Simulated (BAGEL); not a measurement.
# CH3ClOSi (SMILES CO[Si]Cl) at HF/3-21G (density fitting with qzvpp-jkfit)

What is the vertical ionisation energy of CH3ClOSi at HF/3-21G (density fitting with qzvpp-jkfit)? 

The results are computed with BAGEL 1.2.2.

4 further runs of the same task are left out: 3 that didn't finish, 1 set aside as unsound or not needed. Runs told in other sessions of the task aren't counted.

**1. Starting point**

CH3ClOSi: 7 atoms, total charge 0, spin state singlet. SMILES: `CO[Si]Cl`. Geometry: relaxed at PBE0-D4/def2-TZVP. This is one conformer, not always the lowest.

Bond lengths: C1–O2 1.413 Å, O2–Si3 1.624 Å, Si3–Cl4 2.116 Å, C1–H5 1.092 Å, C1–H6 1.091 Å, C1–H7 1.091 Å. Angles: C1–O2–Si3 136.9°, O2–Si3–Cl4 103.0°, O2–C1–H5 111.2°, O2–C1–H6 108.8°, O2–C1–H7 108.8°, H5–C1–H6 109.6°, H5–C1–H7 109.6°, H6–C1–H7 108.9°.

**2. The energy at HF/3-21G (density fitting with qzvpp-jkfit)**

Input file calc.json:

```json
{ "bagel": [

{
  "title": "molecule",
  "basis": "3-21g",
  "df_basis": "qzvpp-jkfit",
  "angstrom": "true",
  "geometry": [
    { "atom": "C", "xyz": [    0.358500,    0.753000,    0.161900 ] },
    { "atom": "O", "xyz": [    0.325300,   -0.536800,    0.737700 ] },
    { "atom": "Si", "xyz": [   -0.350800,   -1.972000,    0.392500 ] },
    { "atom": "Cl", "xyz": [   -1.396200,   -1.586200,   -1.406400 ] },
    { "atom": "H", "xyz": [   -0.214900,    0.786500,   -0.766400 ] },
    { "atom": "H", "xyz": [   -0.058000,    1.466900,    0.874700 ] },
    { "atom": "H", "xyz": [    1.397200,    1.020600,   -0.039700 ] }
  ]
},
{
  "title": "hf"
},
{
  "title": "print",
  "file": "orbitals.molden",
  "orbitals": "true"
}

]}
```

The run is started by

```
$ BAGEL_NUM_THREADS=1 BAGEL calc.json > calc.out
```

Standard output:

```text
* using 1 threads per process

  ===============================================================
  ===============================================================

  *** Geometry ***

  { "atom" : "C", "xyz" : [      0.677467,      1.422964,      0.305947 ] },
  { "atom" : "O", "xyz" : [      0.614728,     -1.014405,      1.394051 ] },
  { "atom" : "Si", "xyz" : [     -0.662916,     -3.726540,      0.741718 ] },
  { "atom" : "Cl", "xyz" : [     -2.638436,     -2.997484,     -2.657711 ] },
  { "atom" : "H", "xyz" : [     -0.406102,      1.486270,     -1.448286 ] },
  { "atom" : "H", "xyz" : [     -0.109604,      2.772039,      1.652943 ] },
  { "atom" : "H", "xyz" : [      2.640325,      1.928654,     -0.075022 ] },

  Number of auxiliary basis functions:      462

  Since a DF basis is specified, we compute 2- and 3-index integrals:
    o Being stored without compression. Storage requirement is 0.009 GB

  Number of basis functions:       50
  Number of electrons      :       48

    * METHOD: MOLECULE                             0.13

  *** RHF ***

  === Nuclear Repulsion ===
   200.7169850308

      * DIIS with orbital gradients will be used.

  === RHF iteration (3-21g) ===
      0       -858.50197667          0.02064385           0.03
      1       -858.57242912          0.01410415           0.03
      2       -858.60577601          0.00141013           0.03
      3       -858.60654661          0.00042307           0.03
      4       -858.60665051          0.00009607           0.03
      5       -858.60666022          0.00001848           0.03
      6       -858.60666052          0.00000425           0.03
      7       -858.60666053          0.00000085           0.03
      8       -858.60666053          0.00000035           0.03
      9       -858.60666053          0.00000010           0.03
     10       -858.60666053          0.00000003           0.03
     11       -858.60666053          0.00000001           0.03
     12       -858.60666053          0.00000000           0.03
    * SCF iteration converged.

    * Permanent dipole moment:
           (   -0.571025,    -0.676180,    -0.551097) a.u.

    * METHOD: HF                                   0.44

    * METHOD: PRINT                                0.00

  ===============================================================
```

Run time: 0.7 s. Hardware: 1 thread of Arm Neoverse V2, shared host.

**3. The doublet cation at the same level**

Input file input.json:

```json
{ "bagel" : [

{
  "title" : "molecule",
  "basis" : "3-21g",
  "df_basis" : "qzvpp-jkfit",
  "angstrom" : "true",
  "geometry" : [
    { "atom" : "C", "xyz" : [    0.358500,    0.753000,    0.161900 ] },
    { "atom" : "O", "xyz" : [    0.325300,   -0.536800,    0.737700 ] },
    { "atom" : "Si", "xyz" : [   -0.350800,   -1.972000,    0.392500 ] },
    { "atom" : "Cl", "xyz" : [   -1.396200,   -1.586200,   -1.406400 ] },
    { "atom" : "H", "xyz" : [   -0.214900,    0.786500,   -0.766400 ] },
    { "atom" : "H", "xyz" : [   -0.058000,    1.466900,    0.874700 ] },
    { "atom" : "H", "xyz" : [    1.397200,    1.020600,   -0.039700 ] }
  ]
},
{
  "title" : "uhf",
  "charge" : 1,
  "nopen" : 1
},
{
  "title" : "print",
  "file" : "orbitals.molden",
  "orbitals" : "true"
}

]}
```

The run is started by

```
$ BAGEL_NUM_THREADS=1 BAGEL input.json > input.out
```

Standard output:

```text
* using 1 threads per process

  ===============================================================
  ===============================================================

  *** Geometry ***

  { "atom" : "C", "xyz" : [      0.677467,      1.422964,      0.305947 ] },
  { "atom" : "O", "xyz" : [      0.614728,     -1.014405,      1.394051 ] },
  { "atom" : "Si", "xyz" : [     -0.662916,     -3.726540,      0.741718 ] },
  { "atom" : "Cl", "xyz" : [     -2.638436,     -2.997484,     -2.657711 ] },
  { "atom" : "H", "xyz" : [     -0.406102,      1.486270,     -1.448286 ] },
  { "atom" : "H", "xyz" : [     -0.109604,      2.772039,      1.652943 ] },
  { "atom" : "H", "xyz" : [      2.640325,      1.928654,     -0.075022 ] },

  Number of auxiliary basis functions:      462

  Since a DF basis is specified, we compute 2- and 3-index integrals:
    o Being stored without compression. Storage requirement is 0.009 GB

  Number of basis functions:       50
  Number of electrons      :       48

    * METHOD: MOLECULE                             0.13

  *** Open-shell HF ***

  === Nuclear Repulsion ===
   200.7169850308

      * DIIS with orbital gradients will be used.

  === UHF iteration (3-21g) ===
      0       -858.12035417          0.04039667           0.06
      1       -858.22541710          0.02930581           0.05
      2       -858.24908678          0.02092903           0.06
      3       -858.26798990          0.00124983           0.06
      4       -858.26851107          0.00058233           0.06
      5       -858.26868572          0.00024021           0.06
      6       -858.26876138          0.00014067           0.05
      7       -858.26879988          0.00007319           0.06
      8       -858.26881113          0.00002976           0.06
      9       -858.26881254          0.00001201           0.06
     10       -858.26881285          0.00000522           0.06
     11       -858.26881291          0.00000316           0.06
     12       -858.26881293          0.00000190           0.06
     13       -858.26881294          0.00000112           0.06
     14       -858.26881294          0.00000062           0.06
     15       -858.26881294          0.00000024           0.06
     16       -858.26881294          0.00000010           0.05
     17       -858.26881294          0.00000004           0.06
     18       -858.26881294          0.00000002           0.06
     19       -858.26881294          0.00000001           0.05
     20       -858.26881294          0.00000001           0.06
    * SCF iteration converged.

    * S^2 (UHF) is 0.7752

    * Permanent dipole moment:
           (   -0.456669,     0.800612,    -1.092967) a.u.

    * METHOD: UHF                                  1.27

    * METHOD: PRINT                                0.00

  ===============================================================
```

It took 1.5 s on 1 thread of Arm Neoverse V2, shared host.

**4. What came out**

At HF/3-21G (density fitting with qzvpp-jkfit):

| quantity | value |
| --- | --- |
| singlet CH3ClOSi: total energy | -858.60666 Eh |
| singlet CH3ClOSi: dipole moment | 2.65 D |
| singlet CH3ClOSi: HOMO energy | -10.04 eV |
| singlet CH3ClOSi: LUMO energy | 1.06 eV |
| singlet CH3ClOSi: HOMO–LUMO gap | 11.11 eV |
| doublet cation: total energy | -858.26881 Eh |
| doublet cation: ⟨S²⟩ | 0.775 |
| vertical ionisation energy (to the doublet cation) | 9.193 eV |

In words: Removing an electron at fixed nuclei costs 9.19 eV (212 kcal/mol). −ε(HOMO) before ionisation, 10.04 eV, is 0.85 eV above this ionisation energy.
